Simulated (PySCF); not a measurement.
# WI6 (-2): ligand-field states, part 2 of 2

PySCF 2.14.0. Atoms count from 0. Earlier steps stand in the parts before.

### 7 Ligand-field states: state-averaged CASSCF (bond length × 1.05) in water

What the job is given:

```
{"job": {"kind": "lf", "basis": {"metal": "x2c-TZVPall", "ligand": "x2c-SVPall"}, "nevpt": true, "solvent": "water", "reuse": true}, "charge": -2, "metal": "W", "open_shell": "d2"}
W      0.000000     0.000000     0.000000
I      0.000000     0.000000     2.856000
I      0.000000     0.000000    -2.856000
I      2.856000     0.000000     0.000000
I     -2.856000     0.000000     0.000000
I      0.000000     2.856000     0.000000
I     -0.000000    -2.856000     0.000000
```

Level: state-averaged CASSCF of the metal d shell, SC-NEVPT2 on the averaged canonical orbitals, state-interaction spin-orbit coupling.

Log:

```text
basis functions 297, electrons 394, active (2e, 5o)
start from the orbitals of the previous structure
stage 1: DIIS on the effective Fock matrix, level shift 0.30
cycle   1  E = -58812.0791776168  dE = -5.881e+04  max|g| = 4.160e+01
cycle   2  E = -58813.1378023478  dE = -1.059e+00  max|g| = 2.194e-01
cycle   3  E = -58813.1760537924  dE = -3.825e-02  max|g| = 7.261e-02
cycle   4  E = -58813.1814235317  dE = -5.370e-03  max|g| = 3.198e-02
cycle   5  E = -58813.1821577256  dE = -7.342e-04  max|g| = 2.224e-02
cycle   6  E = -58813.1826925136  dE = -5.348e-04  max|g| = 1.320e-02
cycle   7  E = -58813.1829549764  dE = -2.625e-04  max|g| = 5.492e-03
cycle   8  E = -58813.1830124127  dE = -5.744e-05  max|g| = 3.777e-03
cycle   9  E = -58813.1830271826  dE = -1.477e-05  max|g| = 1.469e-03
cycle  10  E = -58813.1830320391  dE = -4.857e-06  max|g| = 1.057e-03
...
cycle  33  E = -58813.1830352675  dE = -1.004e-09  max|g| = 5.271e-05
cycle  34  E = -58813.1830352681  dE = -5.311e-10  max|g| = 4.402e-05
cycle  35  E = -58813.1830352685  dE = -4.438e-10  max|g| = 4.479e-05
cycle  36  E = -58813.1830352689  dE = -4.147e-10  max|g| = 3.640e-05
cycle  37  E = -58813.1830352693  dE = -3.274e-10  max|g| = 3.560e-05
cycle  38  E = -58813.1830352697  dE = -4.220e-10  max|g| = 3.095e-05
cycle  39  E = -58813.1830352699  dE = -2.183e-10  max|g| = 2.650e-05
cycle  40  E = -58813.1830352701  dE = -2.183e-10  max|g| = 2.229e-05
stage 2: quasi-Newton rotations from the point of smallest gradient
cycle  42  E = -58813.1830352702  dE = -5.093e-11  max|g| = 2.760e-05
cycle  43  E = -58813.1830352708  dE = -6.112e-10  max|g| = 2.446e-06
converged average energy = -58813.1830352708

 mult deg   label        CASSCF/cm-1   NEVPT2/cm-1
   3   3   3T1g                0.0           0.0
   1   3   1T2g             8725.9        7311.0
   1   2   1Eg              8919.0        7634.4
   1   1   1A1g            20326.2       17046.4
   3   3   3T2g            18858.7       22346.8
   3   3   3T1g            25488.9       26743.3
   1   3   1T2g            26723.1       28331.1
   1   3   1T1g            28943.6       30306.7
   3   1   3A2g            40047.3       44424.4
   1   2   1Eg             47716.2       49800.7
   1   1   1A1g            56673.2       55232.3

spin-orbit levels / cm-1
      0.00  x2  3T1g 0.93 1Eg 0.05
    201.51  x3  3T1g 0.94 1T2g 0.04
   3660.85  x3  3T1g 0.99
   4482.72  x1  3T1g 0.94 1A1g 0.05
   9647.78  x3  1T2g 0.93 3T1g 0.05
  10224.33  x2  1Eg 0.94 3T1g 0.05
  19617.89  x1  1A1g 0.88 3T1g 0.07 3T1g 0.06
  23452.06  x1  3T2g 1.00
  24039.74  x3  3T2g 0.93
  24967.98  x3  3T2g 0.91 3T1g 0.05 1T1g 0.03
  25027.46  x2  3T2g 0.88 3T1g 0.09
  27666.35  x1  3T1g 0.91 1A1g 0.07
  28296.80  x3  3T1g 0.91 1T1g 0.05 3T2g 0.03
  28669.26  x1  3T1g 0.54 1T2g 0.44
  28669.28  x2  3T1g 0.54 1T2g 0.44
  30641.26  x1  3T1g 0.88 3T2g 0.10
  30641.27  x1  3T1g 0.88 3T2g 0.10
  32327.78  x1  1T2g 0.54 3T1g 0.42
  32327.80  x2  1T2g 0.54 3T1g 0.42
  33303.77  x2  1T1g 0.91 3T2g 0.05 3T1g 0.04
  33303.78  x1  1T1g 0.91 3T2g 0.05 3T1g 0.04
  47313.71  x3  3A2g 0.98
  52570.06  x1  1Eg 0.99
  52570.09  x1  1Eg 0.99
  58087.66  x1  1A1g 0.98
```

Wall time 4.5 min (1 thread of Intel Xeon 6975P-C, shared host); peak memory 0.66 GiB.

Warnings kept with the result: strongly covalent, metal-shell active space is small for this complex.

In short:

```csv
quantity,value
spin-orbit constant ζ,2016 cm⁻¹
```

Powder susceptibility:

```csv
T (K),χT (cm³ K/mol),μ(eff)
2,0.001,0.10
20,0.013,0.33
100,0.067,0.73
300,0.145,1.08
```

### 8 Ligand-field states: state-averaged CASSCF (bond length × 1.09) in water

What the job is given:

```
{"job": {"kind": "lf", "basis": {"metal": "x2c-TZVPall", "ligand": "x2c-SVPall"}, "nevpt": true, "solvent": "water", "reuse": true}, "charge": -2, "metal": "W", "open_shell": "d2"}
W      0.000000     0.000000     0.000000
I      0.000000     0.000000     2.964800
I      0.000000     0.000000    -2.964800
I      2.964800     0.000000     0.000000
I     -2.964800     0.000000     0.000000
I      0.000000     2.964800     0.000000
I     -0.000000    -2.964800     0.000000
```

With the program's defaults for keys left out, this is: state-averaged CASSCF of the metal d shell, SC-NEVPT2 on the averaged canonical orbitals, state-interaction spin-orbit coupling.

Log:

```text
basis functions 297, electrons 394, active (2e, 5o)
start from the orbitals of the previous structure
stage 1: DIIS on the effective Fock matrix, level shift 0.30
cycle   1  E = -58811.8693312564  dE = -5.881e+04  max|g| = 4.105e+01
cycle   2  E = -58813.1159835781  dE = -1.247e+00  max|g| = 2.487e-01
cycle   3  E = -58813.1680880977  dE = -5.210e-02  max|g| = 7.819e-02
cycle   4  E = -58813.1760471145  dE = -7.959e-03  max|g| = 3.864e-02
cycle   5  E = -58813.1773513477  dE = -1.304e-03  max|g| = 2.342e-02
cycle   6  E = -58813.1781082483  dE = -7.569e-04  max|g| = 1.484e-02
cycle   7  E = -58813.1784025809  dE = -2.943e-04  max|g| = 8.858e-03
cycle   8  E = -58813.1784811052  dE = -7.852e-05  max|g| = 4.698e-03
cycle   9  E = -58813.1785039123  dE = -2.281e-05  max|g| = 2.451e-03
cycle  10  E = -58813.1785115114  dE = -7.599e-06  max|g| = 1.209e-03
...
cycle  31  E = -58813.1785158280  dE =  1.345e-07  max|g| = 3.797e-04
cycle  32  E = -58813.1785156154  dE =  2.127e-07  max|g| = 3.707e-04
cycle  33  E = -58813.1785152181  dE =  3.973e-07  max|g| = 5.931e-04
cycle  34  E = -58813.1785144721  dE =  7.460e-07  max|g| = 6.030e-04
cycle  35  E = -58813.1785130461  dE =  1.426e-06  max|g| = 8.852e-04
cycle  36  E = -58813.1785102961  dE =  2.750e-06  max|g| = 1.482e-03
stage 2: quasi-Newton rotations from the point of smallest gradient
cycle  39  E = -58813.1785161615  dE = -5.902e-08  max|g| = 1.421e-04
cycle  40  E = -58813.1785161922  dE = -3.065e-08  max|g| = 2.735e-05
cycle  41  E = -58813.1785161952  dE = -3.012e-09  max|g| = 1.562e-05
cycle  42  E = -58813.1785161956  dE = -4.657e-10  max|g| = 4.677e-06
converged average energy = -58813.1785161956

 mult deg   label        CASSCF/cm-1   NEVPT2/cm-1
   3   3   3T1g                0.0           0.0
   1   3   1T2g             9099.6        7634.5
   1   2   1Eg              9298.6        7962.0
   1   1   1A1g            20829.1       17773.7
   3   3   3T2g            16029.4       19848.1
   3   3   3T1g            22895.4       24391.4
   1   3   1T2g            24245.3       26113.7
   1   3   1T1g            26411.9       28093.4
   3   1   3A2g            34625.6       39409.8
   1   2   1Eg             42438.7       44808.3
   1   1   1A1g            51913.5       50332.3

spin-orbit levels / cm-1
      0.00  x2  3T1g 0.93 1Eg 0.05
    253.06  x3  3T1g 0.94 1T2g 0.04
   3830.45  x3  3T1g 0.99
   4776.08  x1  3T1g 0.94 1A1g 0.05
   9992.55  x3  1T2g 0.91 3T1g 0.05
  10668.90  x2  1Eg 0.93 3T1g 0.05
  20138.53  x1  1A1g 0.79 3T1g 0.15 3T1g 0.06
  21096.24  x1  3T2g 1.00
  21766.15  x3  3T2g 0.92
  22675.59  x3  3T2g 0.91 3T1g 0.05 1T1g 0.03
  22777.71  x2  3T2g 0.88 3T1g 0.08
  25610.14  x1  3T1g 0.82 1A1g 0.16
  26065.22  x3  3T1g 0.92 1T1g 0.05 3T2g 0.03
  26553.10  x3  3T1g 0.54 1T2g 0.44
  28490.92  x2  3T1g 0.88 3T2g 0.09
  30238.68  x3  1T2g 0.53 3T1g 0.43
  31248.83  x3  1T1g 0.92 3T2g 0.05 3T1g 0.03
  42577.56  x3  3A2g 0.97
  47807.60  x2  1Eg 0.98
  53459.86  x1  1A1g 0.98
```

Wall time 4.3 min (1 thread of Intel Xeon 6975P-C, shared host); peak memory 0.66 GiB.

Warnings kept with the result: strongly covalent, metal-shell active space is small for this complex.

In short:

```csv
quantity,value
spin-orbit constant ζ,2081 cm⁻¹
```

Powder susceptibility:

```csv
T (K),χT (cm³ K/mol),μ(eff)
2,0.001,0.09
20,0.009,0.28
100,0.049,0.62
300,0.125,1.00
```

### 9 The runs side by side

From the NEVPT2 states (cm⁻¹; the spread is that of the fitted one-electron ligand-field levels):

```csv
step,setting,ground state,next state,orbital spread,Racah B,ζ,"μ(eff), 300 K"
2,as given,3T1g,1T2g at 6821,25454,432,1916,1.17
5,bond length × 0.98,3T1g,1T2g at 6588,27404,417,1869,1.21
6,bond length × 1.02,3T1g,1T2g at 7030,23661,446,1959,1.14
7,bond length × 1.05,3T1g,1T2g at 7311,21258,464,2016,1.08
8,bond length × 1.09,3T1g,1T2g at 7634,18524,485,2081,1.00
```

### 10 Outcome

This closing draws on all 2 parts.

| quantity | value |
| --- | --- |
| spin-orbit constant ζ (step 2, state-averaged CASSCF in water) | 1916 cm⁻¹ |
| ground multiplicity, μ(eff) at 300 K (step 2, 6 donors at 2.72 Å) | 3, 1.17 μB |
| ground multiplicity, μ(eff) at 300 K (step 5, 6 donors at 2.67 Å) | 3, 1.21 μB |
| ground multiplicity, μ(eff) at 300 K (step 6, 6 donors at 2.77 Å) | 3, 1.14 μB |
| ground multiplicity, μ(eff) at 300 K (step 7, 6 donors at 2.86 Å) | 3, 1.08 μB |
| ground multiplicity, μ(eff) at 300 K (step 8, 6 donors at 2.96 Å) | 3, 1.00 μB |

**Reading.** In step 2, χT goes from 0.00 at 2 K to 0.17 cm³ K/mol at 300 K, as higher levels fill or mix in. Steps 3, 4 are set aside: its active space failed the test for the metal's shell. In step 5 ζ is 59 % of the free ion's 3160 cm⁻¹: an effective value, diluted by mixing with the ligands. The spread of the ligand-field levels runs from 18524 cm⁻¹ (bond length × 1.09) to 27404 cm⁻¹ (bond length × 0.98); μ(eff) at 300 K: 1.00 to 1.21 μB. The bonding is strongly covalent, and an active space of the metal's shell alone is small for it, so these values are rough.
